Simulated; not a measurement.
# CrBr2: the cost of one run

Method: DFT, PBEsol, PAW with the program's default frozen-core files, scalar-relativistic.

## 1. The starting structure

It takes space group C2/m (No. 12, monoclinic). Conventional cell: a = 7.489 Å, b = 3.662 Å, c = 6.507 Å, α = 90.00°, β = 96.41°, γ = 90.00°. Around Cr (site symmetry 2/m) lie 4 Br at 2.55 Å. Br (site symmetry m) is surrounded by 2 Cr at 2.55 Å.

Coordinates:

```xyz
3
Lattice="3.7447 -1.8311 0.0000 3.7447 1.8311 0.0000 -0.7268 0.0000 6.4659" Properties=species:S:1:pos:R:3 pbc="T T T"
Cr    0.0000    0.0000    0.0000
Br    4.6669    0.0000    1.5080
Br    2.0956    0.0000    4.9579
```

Atoms are numbered in the order of the input: Cr1, Br2, Br3.

## 2. Free moments from the typed start, PAW

The input, input.yaml:

```yaml
crystal:
  lattice:
    - [3.744669, -1.831055, 0.0]
    - [3.744669, 1.831055, 0.0]
    - [-0.726847, 0.0, 6.465946]
  atoms:
    - { symbol: Cr, position: [0.0, 0.0, 0.0], spin: 3.0 }
    - { symbol: Br, position: [0.645774, 0.645774, 0.233228] }
    - { symbol: Br, position: [0.354226, 0.354226, 0.766772] }
magnetization:
  spin_polarized: true
kpoints:
  mp_grid: { grid: [12, 12, 5] }
scf:
  occupations: { method: fermi_dirac, width: 0.03 }
  lower_state_search: "off"
hamiltonian:
  xc: pbesol
  pseudopotentials: { kind: paw }
output:
  forces: true
  stress: true
  eigenvalues: true
```

Launch:

```bash
dft run input.yaml --threads 2 --pin off --max-ram 6144MiB --backend cpu --events-out ev --progress --plain --runs-dir out
```

**Question.** How long does this run take on 2 threads of Intel Xeon 6975P-C (Granite Rapids), shared host, and how much memory does it need?

About 13 s, with a peak of 0.79 GiB.
